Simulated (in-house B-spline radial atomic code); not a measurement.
# Og⁶⁶⁺: binding energies from hole states

How tightly is each shell of Og⁶⁶⁺ bound, and how much do the other electrons relax when one leaves?

Method: Dirac-Hartree-Fock, average of configuration, Fermi nucleus, basis-set limit. Code: in-house B-spline radial atomic code version 1.

## 1. The system

- element: oganesson (Z = 118)
- charge: +66
- electrons: 52
- configuration: [Kr] 4d10 4f6
- Hamiltonian: Dirac-Coulomb
- nucleus: Fermi, rms radius 6.135 fm

The outer shells:

[Kr] 4d10 4f6
```
[Kr] core
4d [↑↓][↑↓][↑↓][↑↓][↑↓]
4f [↑ ][↑ ][↑ ][↑ ][↑ ][↑ ][  ]
```

The boxes draw the filling by Hund's rule, which heavy ions in jj coupling don't follow; these runs average over all states of the configuration.

The configuration is taken from the isoelectronic series, and need not be the lowest at this charge.

Settings, as recorded:

```ini
Z = 118
electrons = 52.0
configuration = [Kr] 4d10 4f6
hamiltonian = dirac
method = hf
spin_polarised = False
nucleus = fermi
rms_radius = 6.1351936736526005
mass_number = 295
atomic_mass = 295.216178
speed_of_light = 137.035999084
```

The reference is known from an earlier run: -51398.269824 hartree in all. Up to eight levels, counted from the top:

```tsv
orbital	occupation	energy (eV)	<r> (bohr)
3d5/2	6	-10736.7	0.1030
4s1/2	2	-7085.91	0.2015
4p1/2	2	-6826.78	0.1959
4p3/2	4	-5652.53	0.2350
4d3/2	4	-5246.06	0.2238
4d5/2	6	-5058.81	0.2335
4f5/2	2.57143	-4587.79	0.2090
4f7/2	3.42857	-4528.95	0.2133
```

## 2. The 3d5/2 hole

In configurations, a minus sign after the shell means j = l − 1/2 and a plus sign j = l + 1/2; the count of electrons follows.

Settings: those of step 1 with these lines changed.

```diff
@@ -1,4 +1,4 @@
 Z = 118
-electrons = 52.0
-configuration = [Kr] 4d10 4f6
+electrons = 51.0
+configuration = 1s2 2s2 2p6 3s2 3p6 3d-4 3d+5 4s2 4p6 4d10 4f6
 hamiltonian = dirac
```

Launch:

```bash
python run_scf.py task.json out
```

task.json lists these runs, among others, and the program works through them in turn.

From the run's result record (rounded, not every field):

```text
status: converged
iterations: 8
energy [hartree]: {"total": -51004.2433147, "kinetic": 79594.529057, "nuclear": -139684.286264, "coulomb": 9659.86622376, "exact_exchange": -574.352331813}
breit [hartree]: {"gaunt": 105.7114, "retardation": -10.23228, "frequency_dependence": -3.171788}
qed [hartree]: {"self_energy": 114.7243, "uehling": -46.67664, "wichmann_kroll": 3.015084}
recoil [hartree]: 0.04325525
total_with_corrections [hartree]: -50840.8300702
orbitals [hartree, bohr; first row names the columns]:
  - ["name", "occ", "eps", "<r>"]
  - ["1s1/2", 2.0, -8328.9948, 0.0088233]
  - ["2s1/2", 2.0, -1860.9937, 0.036098]
  - ["2p1/2", 2.0, -1824.4077, 0.027417]
  - ["2p3/2", 4.0, -1280.2753, 0.041907]
  - ["3s1/2", 2.0, -608.25997, 0.096085]
  - ["3p1/2", 2.0, -589.67351, 0.088118]
  - ["3p3/2", 4.0, -453.26086, 0.11313]
  - ["3d3/2", 4.0, -423.70753, 0.096043]
  - ["3d5/2", 5.0, -402.01314, 0.10298]
  - ["4s1/2", 2.0, -265.32113, 0.20046]
  - ["4p1/2", 2.0, -255.93431, 0.19468]
  - ["4p3/2", 4.0, -212.12096, 0.23347]
  - ["4d3/2", 4.0, -197.42401, 0.22187]
  - ["4d5/2", 6.0, -190.32751, 0.2312]
  - ["4f5/2", 2.5714, -173.41281, 0.20649]
  - ["4f7/2", 3.4286, -171.0494, 0.21103]
sum_r [bohr^k]: {"-1": 1185.332, "1": 7.285602, "2": 1.536019}
energy_minus_base [hartree]: 394.026509
energy_minus_base_with_corrections [hartree]: 393.368618
```

It took 1.1 s on 1 thread, shared host.

energy_minus_base is the energy less that of the reference run.

## 3. The 4s hole

Settings: those of step 2 with these lines changed.

```diff
@@ -2,3 +2,3 @@
 electrons = 51.0
-configuration = 1s2 2s2 2p6 3s2 3p6 3d-4 3d+5 4s2 4p6 4d10 4f6
+configuration = 1s2 2s2 2p6 3s2 3p6 3d10 4s1 4p6 4d10 4f6
 hamiltonian = dirac
```

Results of the run:

```text
status: converged
iterations: 8
energy [hartree]: {"total": -51137.9905768, "kinetic": 79529.821308, "nuclear": -139850.158308, "coulomb": 9761.06105203, "exact_exchange": -578.714629241}
breit [hartree]: {"gaunt": 105.9323, "retardation": -10.27295, "frequency_dependence": -3.19295}
qed [hartree]: {"self_energy": 114.1361, "uehling": -46.39041, "wichmann_kroll": 2.998609}
recoil [hartree]: 0.04291059
total_with_corrections [hartree]: -50974.7369853
orbitals [hartree, bohr; first row names the columns]:
  - ["name", "occ", "eps", "<r>"]
  - ["1s1/2", 2.0, -8325.8317, 0.008823]
  - ["2s1/2", 2.0, -1857.1304, 0.036104]
  - ["2p1/2", 2.0, -1820.6822, 0.027414]
  - ["2p3/2", 4.0, -1276.6691, 0.041924]
  - ["3s1/2", 2.0, -605.61132, 0.096311]
  - ["3p1/2", 2.0, -586.81704, 0.08828]
  - ["3p3/2", 4.0, -451.31025, 0.11335]
  - ["3d3/2", 4.0, -420.92926, 0.096343]
  - ["3d5/2", 6.0, -399.47534, 0.1029]
  - ["4s1/2", 1.0, -264.61694, 0.2009]
  - ["4p1/2", 2.0, -254.65812, 0.19529]
  - ["4p3/2", 4.0, -211.21771, 0.23431]
  - ["4d3/2", 4.0, -196.58136, 0.22276]
  - ["4d5/2", 6.0, -189.62185, 0.23241]
  - ["4f5/2", 2.5714, -172.61519, 0.20766]
  - ["4f7/2", 3.4286, -170.41616, 0.21199]
sum_r [bohr^k]: {"-1": 1186.727, "1": 7.212752, "2": 1.513729}
energy_minus_base [hartree]: 260.279247
energy_minus_base_with_corrections [hartree]: 259.461703
```

Wall time 1.1 s (1 thread, shared host).

## 4. The 4p1/2 hole

Settings: those of step 3 with these lines changed.

```diff
@@ -2,3 +2,3 @@
 electrons = 51.0
-configuration = 1s2 2s2 2p6 3s2 3p6 3d10 4s1 4p6 4d10 4f6
+configuration = 1s2 2s2 2p6 3s2 3p6 3d10 4s2 4p-1 4p+4 4d10 4f6
 hamiltonian = dirac
```

Results of the run:

```text
status: converged
iterations: 8
energy [hartree]: {"total": -51147.5281365, "kinetic": 79535.2212632, "nuclear": -139858.069759, "coulomb": 9754.54479212, "exact_exchange": -579.22443278}
breit [hartree]: {"gaunt": 105.6673, "retardation": -10.2678, "frequency_dependence": -3.215431}
qed [hartree]: {"self_energy": 114.5264, "uehling": -46.55526, "wichmann_kroll": 3.005934}
recoil [hartree]: 0.04368395
total_with_corrections [hartree]: -50984.3233235
orbitals [hartree, bohr; first row names the columns]:
  - ["name", "occ", "eps", "<r>"]
  - ["1s1/2", 2.0, -8326.5447, 0.0088226]
  - ["2s1/2", 2.0, -1857.5346, 0.036098]
  - ["2p1/2", 2.0, -1820.8025, 0.027418]
  - ["2p3/2", 4.0, -1276.9293, 0.041922]
  - ["3s1/2", 2.0, -605.91307, 0.096221]
  - ["3p1/2", 2.0, -586.76378, 0.088355]
  - ["3p3/2", 4.0, -451.46633, 0.11335]
  - ["3d3/2", 4.0, -421.00799, 0.096318]
  - ["3d5/2", 6.0, -399.60971, 0.10289]
  - ["4s1/2", 2.0, -264.18043, 0.20101]
  - ["4p1/2", 1.0, -255.20675, 0.19515]
  - ["4p3/2", 4.0, -211.48061, 0.23413]
  - ["4d3/2", 4.0, -196.38749, 0.22287]
  - ["4d5/2", 6.0, -189.74229, 0.23231]
  - ["4f5/2", 2.5714, -172.5768, 0.20762]
  - ["4f7/2", 3.4286, -170.49519, 0.21192]
sum_r [bohr^k]: {"-1": 1186.801, "1": 7.217009, "2": 1.515203}
energy_minus_base [hartree]: 250.741688
energy_minus_base_with_corrections [hartree]: 249.875365
```

It took 1.1 s on 1 thread, shared host.

## 5. The 4p3/2 hole

Settings: those of step 4 with these lines changed.

```diff
@@ -2,3 +2,3 @@
 electrons = 51.0
-configuration = 1s2 2s2 2p6 3s2 3p6 3d10 4s2 4p-1 4p+4 4d10 4f6
+configuration = 1s2 2s2 2p6 3s2 3p6 3d10 4s2 4p-2 4p+3 4d10 4f6
 hamiltonian = dirac
```

Results of the run:

```text
status: converged
iterations: 8
energy [hartree]: {"total": -51190.6274045, "kinetic": 79745.8642213, "nuclear": -140140.185144, "coulomb": 9784.6699335, "exact_exchange": -580.97641506}
breit [hartree]: {"gaunt": 106.0846, "retardation": -10.27432, "frequency_dependence": -3.127524}
qed [hartree]: {"self_energy": 114.6298, "uehling": -46.66064, "wichmann_kroll": 3.013865}
recoil [hartree]: 0.04299628
total_with_corrections [hartree]: -51026.9185474
orbitals [hartree, bohr; first row names the columns]:
  - ["name", "occ", "eps", "<r>"]
  - ["1s1/2", 2.0, -8324.9138, 0.008823]
  - ["2s1/2", 2.0, -1856.5921, 0.036102]
  - ["2p1/2", 2.0, -1820.0181, 0.027416]
  - ["2p3/2", 4.0, -1276.0143, 0.04193]
  - ["3s1/2", 2.0, -605.20664, 0.09626]
  - ["3p1/2", 2.0, -586.29358, 0.088291]
  - ["3p3/2", 4.0, -450.77056, 0.11351]
  - ["3d3/2", 4.0, -420.41111, 0.096371]
  - ["3d5/2", 6.0, -398.94823, 0.10293]
  - ["4s1/2", 2.0, -263.89284, 0.20103]
  - ["4p1/2", 2.0, -254.63089, 0.19537]
  - ["4p3/2", 3.0, -211.25172, 0.2342]
  - ["4d3/2", 4.0, -196.37999, 0.22293]
  - ["4d5/2", 6.0, -189.28816, 0.23259]
  - ["4f5/2", 2.5714, -172.33583, 0.20795]
  - ["4f7/2", 3.4286, -170.10336, 0.21225]
sum_r [bohr^k]: {"-1": 1189.195, "1": 7.183669, "2": 1.499144}
energy_minus_base [hartree]: 207.64242
energy_minus_base_with_corrections [hartree]: 207.280141
```

Wall time 1.1 s (1 thread, shared host).

## 6. The 4d3/2 hole

Settings: those of step 5 with these lines changed.

```diff
@@ -2,3 +2,3 @@
 electrons = 51.0
-configuration = 1s2 2s2 2p6 3s2 3p6 3d10 4s2 4p-2 4p+3 4d10 4f6
+configuration = 1s2 2s2 2p6 3s2 3p6 3d10 4s2 4p6 4d-3 4d+6 4f6
 hamiltonian = dirac
```

Results of the run:

```text
status: converged
iterations: 8
energy [hartree]: {"total": -51205.5817055, "kinetic": 79763.5832145, "nuclear": -140164.932788, "coulomb": 9777.64715488, "exact_exchange": -581.879286912}
breit [hartree]: {"gaunt": 106.1818, "retardation": -10.30648, "frequency_dependence": -3.184581}
qed [hartree]: {"self_energy": 114.7191, "uehling": -46.66085, "wichmann_kroll": 3.014064}
recoil [hartree]: 0.04308561
total_with_corrections [hartree]: -51041.7755446
orbitals [hartree, bohr; first row names the columns]:
  - ["name", "occ", "eps", "<r>"]
  - ["1s1/2", 2.0, -8324.8044, 0.0088232]
  - ["2s1/2", 2.0, -1856.7981, 0.036103]
  - ["2p1/2", 2.0, -1820.0593, 0.027417]
  - ["2p3/2", 4.0, -1276.3074, 0.041927]
  - ["3s1/2", 2.0, -605.45277, 0.096243]
  - ["3p1/2", 2.0, -586.45687, 0.088289]
  - ["3p3/2", 4.0, -451.03815, 0.11339]
  - ["3d3/2", 4.0, -420.50402, 0.096469]
  - ["3d5/2", 6.0, -399.18506, 0.10291]
  - ["4s1/2", 2.0, -264.19153, 0.20105]
  - ["4p1/2", 2.0, -254.47633, 0.19533]
  - ["4p3/2", 4.0, -211.31745, 0.23424]
  - ["4d3/2", 3.0, -196.47701, 0.22276]
  - ["4d5/2", 6.0, -189.56619, 0.23248]
  - ["4f5/2", 2.5714, -172.26734, 0.20778]
  - ["4f7/2", 3.4286, -170.26199, 0.21218]
sum_r [bohr^k]: {"-1": 1189.405, "1": 7.193007, "2": 1.503423}
energy_minus_base [hartree]: 192.688119
energy_minus_base_with_corrections [hartree]: 192.423144
```

Wall time 1.1 s (1 thread, shared host).

Radial density 4πr²n(r) and radial functions P(r) = rR(r):

```tsv
r (bohr)	4πr²n	4d5/2	4f7/2
0.000860	92.26	0.0001	0.0000
0.00123	125.0	0.0002	0.0000
0.00177	162.5	0.0006	0.0000
0.00254	198.6	0.0016	0.0000
0.00365	224.5	0.0044	0.0000
0.00523	229.4	0.0118	0.0001
0.00751	211.1	0.0305	0.0006
0.0108	187.6	0.0765	0.0021
0.0155	192.7	0.1805	0.0077
0.0222	228.1	0.3922	0.0263
0.0318	235.2	0.7602	0.0834
0.0456	200.6	1.2416	0.2396
0.0655	219.6	1.5241	0.6026
0.0940	225.4	0.9937	1.2543
0.135	142.0	-0.6174	2.0317
0.193	141.3	-2.1707	2.3396
0.278	83.94	-2.0598	1.6901
0.398	10.78	-0.8065	0.6417
0.571	0.1717	-0.1064	0.0947
0.820	0.0001549	-0.0031	0.0035
```

Clear maxima of the radial density (full grid of the record): 0.0044, 0.027, 0.078, 0.19 bohr.

## 7. The 4d5/2 hole

Settings: those of step 6 with these lines changed.

```diff
@@ -2,3 +2,3 @@
 electrons = 51.0
-configuration = 1s2 2s2 2p6 3s2 3p6 3d10 4s2 4p6 4d-3 4d+6 4f6
+configuration = 1s2 2s2 2p6 3s2 3p6 3d10 4s2 4p6 4d-4 4d+5 4f6
 hamiltonian = dirac
```

Results of the run:

```text
status: converged
iterations: 8
energy [hartree]: {"total": -51212.4481151, "kinetic": 79784.9332507, "nuclear": -140199.848071, "coulomb": 9784.64554562, "exact_exchange": -582.178840074}
breit [hartree]: {"gaunt": 106.2663, "retardation": -10.30661, "frequency_dependence": -3.179401}
qed [hartree]: {"self_energy": 114.7053, "uehling": -46.65971, "wichmann_kroll": 3.013997}
recoil [hartree]: 0.04308793
total_with_corrections [hartree]: -51048.565188
orbitals [hartree, bohr; first row names the columns]:
  - ["name", "occ", "eps", "<r>"]
  - ["1s1/2", 2.0, -8324.5019, 0.0088232]
  - ["2s1/2", 2.0, -1856.5507, 0.036104]
  - ["2p1/2", 2.0, -1819.8673, 0.027419]
  - ["2p3/2", 4.0, -1276.012, 0.041928]
  - ["3s1/2", 2.0, -605.30247, 0.096249]
  - ["3p1/2", 2.0, -586.34704, 0.088289]
  - ["3p3/2", 4.0, -450.88343, 0.11339]
  - ["3d3/2", 4.0, -420.48924, 0.096363]
  - ["3d5/2", 6.0, -398.96368, 0.10303]
  - ["4s1/2", 2.0, -264.11268, 0.20108]
  - ["4p1/2", 2.0, -254.7093, 0.1954]
  - ["4p3/2", 4.0, -211.10586, 0.23433]
  - ["4d3/2", 4.0, -196.44642, 0.22291]
  - ["4d5/2", 5.0, -189.47499, 0.23245]
  - ["4f5/2", 2.5714, -172.36727, 0.20792]
  - ["4f7/2", 3.4286, -170.06028, 0.21219]
sum_r [bohr^k]: {"-1": 1189.701, "1": 7.185007, "2": 1.499367}
energy_minus_base [hartree]: 185.821709
energy_minus_base_with_corrections [hartree]: 185.633501
```

It took 1.1 s on 1 thread, shared host.

## 8. The 4f hole

Settings: those of step 7 with these lines changed.

```diff
@@ -2,3 +2,3 @@
 electrons = 51.0
-configuration = 1s2 2s2 2p6 3s2 3p6 3d10 4s2 4p6 4d-4 4d+5 4f6
+configuration = 1s2 2s2 2p6 3s2 3p6 3d10 4s2 4p6 4d10 4f5
 hamiltonian = dirac
```

Results of the run:

```text
status: converged
iterations: 8
energy [hartree]: {"total": -51231.0191235, "kinetic": 79806.0481615, "nuclear": -140232.143224, "coulomb": 9780.19094445, "exact_exchange": -585.115005035}
breit [hartree]: {"gaunt": 106.3937, "retardation": -10.32841, "frequency_dependence": -3.184464}
qed [hartree]: {"self_energy": 114.7194, "uehling": -46.65789, "wichmann_kroll": 3.013885}
recoil [hartree]: 0.04312888
total_with_corrections [hartree]: -51067.0197935
orbitals [hartree, bohr; first row names the columns]:
  - ["name", "occ", "eps", "<r>"]
  - ["1s1/2", 2.0, -8324.2174, 0.0088233]
  - ["2s1/2", 2.0, -1856.395, 0.036107]
  - ["2p1/2", 2.0, -1819.6344, 0.027422]
  - ["2p3/2", 4.0, -1275.9403, 0.041936]
  - ["3s1/2", 2.0, -605.5528, 0.096263]
  - ["3p1/2", 2.0, -586.53987, 0.088308]
  - ["3p3/2", 4.0, -451.15801, 0.11341]
  - ["3d3/2", 4.0, -420.66118, 0.096381]
  - ["3d5/2", 6.0, -399.24397, 0.10293]
  - ["4s1/2", 2.0, -264.39391, 0.20101]
  - ["4p1/2", 2.0, -254.89932, 0.19532]
  - ["4p3/2", 4.0, -211.42411, 0.23417]
  - ["4d3/2", 4.0, -196.5474, 0.2228]
  - ["4d5/2", 6.0, -189.59484, 0.23243]
  - ["4f5/2", 2.1429, -172.5977, 0.20769]
  - ["4f7/2", 2.8571, -170.40402, 0.21201]
sum_r [bohr^k]: {"-1": 1189.974, "1": 7.204255, "2": 1.509741}
energy_minus_base [hartree]: 167.250701
energy_minus_base_with_corrections [hartree]: 167.178895
```

Run time: 1 s. Hardware: 1 thread, shared host.

## 9. Binding energies

| hole | ΔSCF (eV) | with Breit, QED, recoil (eV) | −ε of the parent (eV) | −ε less ΔSCF (eV) |
| --- | --- | --- | --- | --- |
| 3d5/2 | 10722.0 | 10704.1 | 10736.7 | 14.73 |
| 4s | 7082.56 | 7060.31 | 7085.91 | 3.35 |
| 4p1/2 | 6823.03 | 6799.46 | 6826.78 | 3.75 |
| 4p3/2 | 5650.24 | 5640.38 | 5652.53 | 2.29 |
| 4d3/2 | 5243.31 | 5236.10 | 5246.06 | 2.75 |
| 4d5/2 | 5056.47 | 5051.34 | 5058.81 | 2.35 |
| 4f | 4551.12 | 4549.17 | - | - |

What this shows: Relaxation of the remaining electrons brings each binding energy under −ε, by 14.7 eV for 3d5/2 and 2.35 eV for 4d5/2. A dash stands where an open shell is averaged over j, so that no single parent level belongs to the hole. Values are for the free ion, measured from the vacuum level.
